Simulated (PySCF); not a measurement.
# C3H7AlSi: core binding energies at several levels of theory, part 3 of 4

PySCF 2.14.0. Atoms count from 0. Earlier steps stand in the parts before.

### Step 7. Core holes by ΔSCF: HF, X2C

What the job is given:

```
{"job": {"kind": "xps", "xc": "HF"}, "charge": 0, "multiplicity": 1}
C      1.990394    -2.262957    -1.606807
C      1.550474    -1.637416    -0.653601
Al     0.878528    -0.645051     0.840689
C     -0.943206     0.036340     0.767889
Si    -1.145599     1.703811    -0.071246
H      2.375061    -2.814973    -2.446828
H      1.824789    -0.399227     2.087243
H     -1.347681     0.127813     1.791521
H     -1.571441    -0.685917     0.216199
H     -0.624096     1.655685    -1.473457
H     -0.371033     2.754533     0.663408
H     -2.576475     2.139101    -0.124067
```

Method: delta-SCF UKS HF, pcX-2 on the ionised atom, pcseg-1 elsewhere, spin-free X2C.

The log of the run:

```text
ground state, core basis on atom 0 (C), 144 functions
  cycle   1  E = -649.36851111  |g| = 3.59e-01
  cycle   2  E = -649.42262670  |g| = 1.10e-01
  cycle   3  E = -649.42691085  |g| = 6.74e-02
  cycle   4  E = -649.42818187  |g| = 1.18e-02
  cycle   5  E = -649.42823201  |g| = 2.65e-03
  cycle   6  E = -649.42823682  |g| = 1.11e-03
  cycle   7  E = -649.42823844  |g| = 5.44e-04
  cycle   8  E = -649.42823903  |g| = 2.42e-04
  E(ground) = -649.42823903 Eh
hole in C 1s of atom 0
  cycle   1  E = -638.18162336  |g| = 1.48e+00
  cycle   2  E = -638.41269633  |g| = 9.79e-01
  cycle   3  E = -638.73144833  |g| = 2.13e-01
  cycle   4  E = -638.75180047  |g| = 5.33e-02
  cycle   5  E = -638.75423499  |g| = 2.82e-02
  cycle   6  E = -638.75688639  |g| = 2.57e-02
  cycle   7  E = -638.76086148  |g| = 2.32e-02
  cycle   8  E = -638.76723578  |g| = 1.59e-02
  cycle   9  E = -638.76766398  |g| = 1.75e-03
  cycle  10  E = -638.76766716  |g| = 6.37e-04
  cycle  11  E = -638.76766802  |g| = 3.08e-04
  E(ion) = -638.76766802 Eh   <S^2> = 1.2547   hole on atom = 1.000   binding energy = 290.089 eV
ground state, core basis on atom 1 (C), 144 functions
  cycle   1  E = -649.43049593  |g| = 2.77e-02
  cycle   2  E = -649.43058323  |g| = 9.08e-03
  cycle   3  E = -649.43059769  |g| = 5.64e-03
  cycle   4  E = -649.43060544  |g| = 2.91e-04
  E(ground) = -649.43060544 Eh
hole in C 1s of atom 1
  cycle   1  E = -638.21534702  |g| = 1.49e+00
  cycle   2  E = -638.43445290  |g| = 9.78e-01
  cycle   3  E = -638.75678217  |g| = 2.27e-01
  cycle   4  E = -638.77880900  |g| = 4.89e-02
  cycle   5  E = -638.78094941  |g| = 2.64e-02
  cycle   6  E = -638.78324780  |g| = 2.46e-02
  cycle   7  E = -638.78714840  |g| = 2.23e-02
  cycle   8  E = -638.79360072  |g| = 2.03e-02
  cycle   9  E = -638.79378459  |g| = 6.15e-03
  cycle  10  E = -638.79400342  |g| = 2.03e-03
  cycle  11  E = -638.79399719  |g| = 2.07e-03
  cycle  12  E = -638.79401607  |g| = 2.25e-04
  E(ion) = -638.79401607 Eh   <S^2> = 1.2477   hole on atom = 1.000   binding energy = 289.436 eV
ground state, core basis on atom 2 (Al), 155 functions
  cycle   1  E = -649.47150111  |g| = 6.34e-02
  cycle   2  E = -649.47168774  |g| = 6.79e-03
  cycle   3  E = -649.47169697  |g| = 3.38e-03
  cycle   4  E = -649.47169984  |g| = 9.44e-04
  cycle   5  E = -649.47170014  |g| = 2.72e-04
  E(ground) = -649.47170014 Eh
hole in Al 1s of atom 2
  cycle   1  E = -590.87373663  |g| = 3.96e+00
  cycle   2  E = -591.76507460  |g| = 9.69e-01
  cycle   3  E = -591.85706346  |g| = 1.30e-01
  cycle   4  E = -591.86232606  |g| = 7.29e-02
  cycle   5  E = -591.86513167  |g| = 8.91e-03
  cycle   6  E = -591.86520554  |g| = 3.64e-03
  cycle   7  E = -591.86522471  |g| = 1.41e-03
  cycle   8  E = -591.86523007  |g| = 6.51e-04
  cycle   9  E = -591.86523143  |g| = 3.62e-04
  E(ion) = -591.86523143 Eh   <S^2> = 0.7539   hole on atom = 1.000   binding energy = 1567.552 eV
hole in Al 2p of atom 2
  cycle   1  E = -646.26403079  |g| = 1.06e+00
  cycle   2  E = -646.50121471  |g| = 3.55e-01
  cycle   3  E = -646.52903874  |g| = 8.43e-02
  cycle   4  E = -646.53225933  |g| = 3.08e-02
  cycle   5  E = -646.53283730  |g| = 5.75e-03
  cycle   6  E = -646.53288685  |g| = 2.85e-03
  cycle   7  E = -646.53290755  |g| = 1.71e-03
  cycle   8  E = -646.53292112  |g| = 1.37e-03
  cycle   9  E = -646.53293294  |g| = 1.21e-03
  cycle  10  E = -646.53294611  |g| = 1.09e-03
  cycle  11  E = -646.53295907  |g| = 1.01e-03
  cycle  12  E = -646.53297309  |g| = 9.21e-04
  cycle  13  E = -646.53298700  |g| = 8.52e-04
  cycle  14  E = -646.53300267  |g| = 7.57e-04
  cycle  15  E = -646.53303205  |g| = 4.90e-04
  cycle  16  E = -646.53304270  |g| = 2.53e-04
  E(ion) = -646.53304270 Eh   <S^2> = 0.7806   hole on atom = 1.003   binding energy = 79.965 eV
  2p3/2 = 79.779 eV   2p1/2 = 80.182 eV
ground state, core basis on atom 3 (C), 144 functions
  cycle   1  E = -649.42754734  |g| = 2.74e-02
  cycle   2  E = -649.42764881  |g| = 4.26e-03
  cycle   3  E = -649.42765461  |g| = 1.97e-03
  cycle   4  E = -649.42765574  |g| = 4.94e-04
  E(ground) = -649.42765574 Eh
hole in C 1s of atom 3
  cycle   1  E = -638.22019003  |g| = 1.50e+00
  cycle   2  E = -638.56848217  |g| = 8.14e-01
  cycle   3  E = -638.79225868  |g| = 1.03e-01
  cycle   4  E = -638.79679983  |g| = 2.15e-02
  cycle   5  E = -638.79729152  |g| = 1.51e-02
  cycle   6  E = -638.79759328  |g| = 8.01e-03
  cycle   7  E = -638.79774234  |g| = 2.29e-03
  cycle   8  E = -638.79775322  |g| = 7.62e-04
  cycle   9  E = -638.79775412  |g| = 2.96e-04
  E(ion) = -638.79775412 Eh   <S^2> = 0.7843   hole on atom = 1.000   binding energy = 289.254 eV
ground state, core basis on atom 4 (Si), 155 functions
  cycle   1  E = -649.49280275  |g| = 7.28e-02
  cycle   2  E = -649.49300699  |g| = 8.95e-03
  cycle   3  E = -649.49302312  |g| = 3.57e-03
  cycle   4  E = -649.49302684  |g| = 8.03e-04
  cycle   5  E = -649.49302718  |g| = 2.48e-04
  E(ground) = -649.49302718 Eh
hole in Si 1s of atom 4
  cycle   1  E = -580.55509702  |g| = 4.32e+00
  cycle   2  E = -581.50508446  |g| = 1.01e+00
  cycle   3  E = -581.60461741  |g| = 8.32e-02
  cycle   4  E = -581.60669210  |g| = 1.81e-02
  cycle   5  E = -581.60688533  |g| = 6.32e-03
  cycle   6  E = -581.60693001  |g| = 3.50e-03
  cycle   7  E = -581.60694675  |g| = 1.85e-03
  cycle   8  E = -581.60695438  |g| = 1.01e-03
  cycle   9  E = -581.60695710  |g| = 4.45e-04
  E(ion) = -581.60695710 Eh   <S^2> = 0.7548   hole on atom = 1.000   binding energy = 1847.274 eV
hole in Si 2p of atom 4
  cycle   1  E = -645.26742944  |g| = 1.20e+00
  cycle   2  E = -645.55776300  |g| = 3.97e-01
  cycle   3  E = -645.58736544  |g| = 3.00e-02
  cycle   4  E = -645.58795987  |g| = 1.31e-02
  cycle   5  E = -645.58811143  |g| = 6.78e-03
  cycle   6  E = -645.58817564  |g| = 3.98e-03
  cycle   7  E = -645.58820560  |g| = 1.82e-03
  cycle   8  E = -645.58821366  |g| = 8.31e-04
  cycle   9  E = -645.58821532  |g| = 3.07e-04
  E(ion) = -645.58821532 Eh   <S^2> = 0.7605   hole on atom = 1.002   binding energy = 106.255 eV
  2p3/2 = 106.062 eV   2p1/2 = 106.657 eV
```

It took 44 s on 1 thread of Arm Neoverse N1, shared host; peak memory 0.52 GiB.

Binding energies by hole, beside the orbital energy of the ground state; the difference holds orbital relaxation and, for a density functional, its self-interaction error:

```tsv
hole	stands for	environment	ΔSCF (eV; 2p as the shell's mean)	−ε (eV)	⟨S²⟩
C1s on C0	C0	terminal alkyne carbon	290.09 (doubtful)	306.0	1.255
C1s on C1	C1	alkyne carbon	289.44 (doubtful)	305.2	1.248
Al1s on Al2	Al2	aluminium bonded to 2 C, H	1567.55	1594.5	0.754
Al2p on Al2	Al2	aluminium bonded to 2 C, H	79.91	87.2	0.781
C1s on C3	C3	sp3 CH2 bonded to Al and Si	289.25	305.0	0.784
Si1s on Si4	Si4	silicon bonded to C, 3 H	1847.27	1875.9	0.755
Si2p on Si4	Si4	silicon bonded to C, 3 H	106.26	115.0	0.760
```

Doubtful: the ion did not converge, its hole moved, or its ⟨S²⟩ is well above 0.75.

With the spin-orbit splitting: Al2 2p3/2 79.78, 2p1/2 80.18 eV; Si4 2p3/2 106.06, 2p1/2 106.66 eV. The table gives each 2p level as the mean over the whole 2p shell (two parts 2p3/2, one part 2p1/2), which differs a little from the single hole in the log.

### Step 8. X-ray photoelectron lines: SCAN, X2C

The job, as its differences from that of step 7:

```diff
@@ -1,2 +1,2 @@
-{"job": {"kind": "xps", "xc": "HF"}, "charge": 0, "multiplicity": 1}
+{"job": {"kind": "xps", "basis": "pcX-1"}, "charge": 0, "multiplicity": 1}
 C      1.990394    -2.262957    -1.606807
```

Level: delta-SCF UKS SCAN, pcX-1 on the ionised atom, pcseg-1 elsewhere, spin-free X2C.

The log of the run:

```text
ground state, core basis on atom 0 (C), 123 functions
  cycle   1  E = -651.15440260  |g| = 6.13e-01
  cycle   2  E = -651.03996696  |g| = 8.44e-01
  cycle   3  E = -651.24050132  |g| = 2.43e-01
  cycle   4  E = -651.25613957  |g| = 8.13e-02
  cycle   5  E = -651.25790358  |g| = 2.23e-02
  cycle   6  E = -651.25805313  |g| = 5.03e-03
  cycle   7  E = -651.25805996  |g| = 9.46e-04
  cycle   8  E = -651.25806054  |g| = 2.82e-04
  E(ground) = -651.32606568 Eh
hole in C 1s of atom 0
  cycle   1  E = -640.00718526  |g| = 1.50e+00
  cycle   2  E = -635.49197614  |g| = 2.48e+00
  cycle   3  E = -640.03700905  |g| = 8.54e-01
  cycle   4  E = -640.27179308  |g| = 7.85e-01
  cycle   5  E = -640.54604095  |g| = 2.71e-01
  cycle   6  E = -640.57563423  |g| = 9.94e-02
  cycle   7  E = -640.58143940  |g| = 3.15e-02
  cycle   8  E = -640.58236950  |g| = 1.05e-02
  cycle   9  E = -640.58262759  |g| = 7.26e-03
  cycle  10  E = -640.58277223  |g| = 4.03e-03
  cycle  11  E = -640.58282464  |g| = 1.46e-03
  cycle  12  E = -640.58282766  |g| = 6.89e-04
  cycle  13  E = -640.58282828  |g| = 1.95e-04
  E(ion) = -640.64963414 Eh   <S^2> = 0.8576   hole on atom = 1.000   binding energy = 290.520 eV
ground state, core basis on atom 1 (C), 123 functions
  cycle   1  E = -651.25593491  |g| = 6.78e-02
  cycle   2  E = -651.24699343  |g| = 1.93e-01
  cycle   3  E = -651.25700308  |g| = 1.01e-02
  cycle   4  E = -651.25703227  |g| = 3.98e-03
  cycle   5  E = -651.25703714  |g| = 9.26e-04
  cycle   6  E = -651.25703700  |g| = 2.73e-04
  E(ground) = -651.32479261 Eh
hole in C 1s of atom 1
  cycle   1  E = -640.02920579  |g| = 1.50e+00
  cycle   2  E = -634.47039323  |g| = 2.53e+00
  cycle   3  E = -638.48919658  |g| = 1.56e+00
  cycle   4  E = -640.54122080  |g| = 2.56e-01
  cycle   5  E = -640.52614174  |g| = 4.01e-01
  cycle   6  E = -640.59622746  |g| = 8.49e-02
  cycle   7  E = -640.60010051  |g| = 2.65e-02
  cycle   8  E = -640.60082468  |g| = 1.00e-02
  cycle   9  E = -640.60109983  |g| = 6.73e-03
  cycle  10  E = -640.60125393  |g| = 5.00e-03
  cycle  11  E = -640.60129073  |g| = 2.69e-03
  cycle  12  E = -640.60129796  |g| = 7.26e-04
  cycle  13  E = -640.60129889  |g| = 2.68e-04
  E(ion) = -640.66798395 Eh   <S^2> = 0.8618   hole on atom = 1.000   binding energy = 289.987 eV
ground state, core basis on atom 2 (Al), 135 functions
  cycle   1  E = -651.33241014  |g| = 1.59e-01
  cycle   2  E = -651.32913660  |g| = 1.22e-01
  cycle   3  E = -651.32535976  |g| = 1.65e-01
  cycle   4  E = -651.33300472  |g| = 1.41e-02
  cycle   5  E = -651.33304381  |g| = 3.34e-03
  cycle   6  E = -651.33304711  |g| = 4.86e-04
  E(ground) = -651.36307198 Eh
hole in Al 1s of atom 2
  cycle   1  E = -592.73838179  |g| = 3.97e+00
  cycle   2  E = -591.98250719  |g| = 2.23e+00
  cycle   3  E = -592.47211421  |g| = 1.32e+00
  cycle   4  E = -593.46590049  |g| = 6.81e-01
  cycle   5  E = -593.67857888  |g| = 3.24e-01
  cycle   6  E = -593.74024713  |g| = 4.85e-02
  cycle   7  E = -593.74169843  |g| = 1.60e-02
  cycle   8  E = -593.74184648  |g| = 7.17e-03
  cycle   9  E = -593.74188529  |g| = 2.49e-03
  cycle  10  E = -593.74188973  |g| = 1.03e-03
  cycle  11  E = -593.74189042  |g| = 6.41e-04
  cycle  12  E = -593.74189063  |g| = 3.89e-04
  E(ion) = -593.77677698 Eh   <S^2> = 0.7526   hole on atom = 1.000   binding energy = 1567.003 eV
hole in Al 2p of atom 2
  cycle   1  E = -648.07129528  |g| = 1.06e+00
  cycle   2  E = -647.54018479  |g| = 1.20e+00
  cycle   3  E = -648.04037776  |g| = 6.94e-01
  cycle   4  E = -648.31444260  |g| = 2.56e-01
  cycle   5  E = -648.34365442  |g| = 1.13e-01
  cycle   6  E = -648.35068517  |g| = 2.88e-02
  cycle   7  E = -648.35125424  |g| = 1.22e-02
  cycle   8  E = -648.35135785  |g| = 5.14e-03
  cycle   9  E = -648.35138085  |g| = 2.15e-03
  cycle  10  E = -648.35138917  |g| = 1.46e-03
  cycle  11  E = -648.35140122  |g| = 9.26e-04
  cycle  12  E = -648.35140752  |g| = 5.08e-04
  cycle  13  E = -648.35140753  |g| = 2.38e-04
  E(ion) = -648.38884671 Eh   <S^2> = 0.7599   hole on atom = 1.003   binding energy = 80.933 eV
  2p3/2 = 80.444 eV   2p1/2 = 81.030 eV
ground state, core basis on atom 3 (C), 123 functions
  cycle   1  E = -651.25544310  |g| = 3.53e-02
  cycle   2  E = -651.25493567  |g| = 5.34e-02
  cycle   3  E = -651.25562603  |g| = 1.84e-02
  cycle   4  E = -651.25569876  |g| = 9.26e-03
  cycle   5  E = -651.25572291  |g| = 1.35e-03
  cycle   6  E = -651.25572186  |g| = 2.83e-04
  E(ground) = -651.32282417 Eh
hole in C 1s of atom 3
  cycle   1  E = -640.02981223  |g| = 1.51e+00
  cycle   2  E = -639.27111567  |g| = 1.82e+00
  cycle   3  E = -640.52583873  |g| = 4.20e-01
  cycle   4  E = -640.47953609  |g| = 4.61e-01
  cycle   5  E = -640.61025837  |g| = 9.19e-02
  cycle   6  E = -640.61450538  |g| = 2.58e-02
  cycle   7  E = -640.61493806  |g| = 4.27e-03
  cycle   8  E = -640.61495076  |g| = 1.26e-03
  cycle   9  E = -640.61495217  |g| = 5.75e-04
  cycle  10  E = -640.61495336  |g| = 1.91e-04
  E(ion) = -640.68054674 Eh   <S^2> = 0.7672   hole on atom = 1.000   binding energy = 289.591 eV
ground state, core basis on atom 4 (Si), 135 functions
  cycle   1  E = -651.35328926  |g| = 1.84e-01
  cycle   2  E = -651.35290999  |g| = 5.75e-02
  cycle   3  E = -651.35238878  |g| = 6.69e-02
  cycle   4  E = -651.35359989  |g| = 1.97e-02
  cycle   5  E = -651.35367520  |g| = 1.01e-02
  cycle   6  E = -651.35370287  |g| = 2.46e-04
  cycle   7  E = -651.35370317  |g| = 9.87e-05
  E(ground) = -651.37861193 Eh
hole in Si 1s of atom 4
  cycle   1  E = -582.43178723  |g| = 4.35e+00
  cycle   2  E = -582.09686940  |g| = 2.23e+00
  cycle   3  E = -582.77672982  |g| = 9.82e-01
  cycle   4  E = -583.39803393  |g| = 3.83e-01
  cycle   5  E = -583.36154231  |g| = 4.64e-01
  cycle   6  E = -583.48583237  |g| = 7.25e-02
  cycle   7  E = -583.48806303  |g| = 3.45e-02
  cycle   8  E = -583.48876939  |g| = 5.99e-03
  cycle   9  E = -583.48879010  |g| = 1.55e-03
  cycle  10  E = -583.48879096  |g| = 8.21e-04
  cycle  11  E = -583.48879142  |g| = 2.10e-04
  E(ion) = -583.52228461 Eh   <S^2> = 0.7523   hole on atom = 1.000   binding energy = 1846.465 eV
hole in Si 2p of atom 4
  cycle   1  E = -647.08775171  |g| = 1.23e+00
  cycle   2  E = -646.97470004  |g| = 1.05e+00
  cycle   3  E = -647.36885644  |g| = 2.48e-01
  cycle   4  E = -647.38532810  |g| = 2.04e-01
  cycle   5  E = -647.40456452  |g| = 9.51e-02
  cycle   6  E = -647.40968435  |g| = 1.90e-02
  cycle   7  E = -647.40989230  |g| = 4.56e-03
  cycle   8  E = -647.40990227  |g| = 1.75e-03
  cycle   9  E = -647.40990374  |g| = 6.84e-04
  cycle  10  E = -647.40990438  |g| = 1.45e-04
  E(ion) = -647.44662435 Eh   <S^2> = 0.7520   hole on atom = 1.002   binding energy = 106.995 eV
  2p3/2 = 106.785 eV   2p1/2 = 107.405 eV
```

It took 52 s on 1 thread of Arm Neoverse N1, shared host; peak memory 0.52 GiB.

Binding energies by hole, beside the orbital energy of the ground state; the difference holds orbital relaxation and, for a density functional, its self-interaction error:

```tsv
hole	stands for	environment	ΔSCF (eV; 2p as the shell's mean)	−ε (eV)	⟨S²⟩
C1s on C0	C0	terminal alkyne carbon	290.52 (doubtful)	273.8	0.858
C1s on C1	C1	alkyne carbon	289.99 (doubtful)	273.1	0.862
Al1s on Al2	Al2	aluminium bonded to 2 C, H	1567.00	1518.4	0.753
Al2p on Al2	Al2	aluminium bonded to 2 C, H	80.64	71.0	0.760
C1s on C3	C3	sp3 CH2 bonded to Al and Si	289.59	273.1	0.767
Si1s on Si4	Si4	silicon bonded to C, 3 H	1846.46	1793.3	0.752
Si2p on Si4	Si4	silicon bonded to C, 3 H	106.99	96.1	0.752
```

Doubtful: the ion did not converge, its hole moved, or its ⟨S²⟩ is well above 0.75.

With the spin-orbit splitting: Al2 2p3/2 80.44, 2p1/2 81.03 eV; Si4 2p3/2 106.79, 2p1/2 107.41 eV. The table gives each 2p level as the mean over the whole 2p shell (two parts 2p3/2, one part 2p1/2), which differs a little from the single hole in the log.

(Continued in part 4 of 4.)
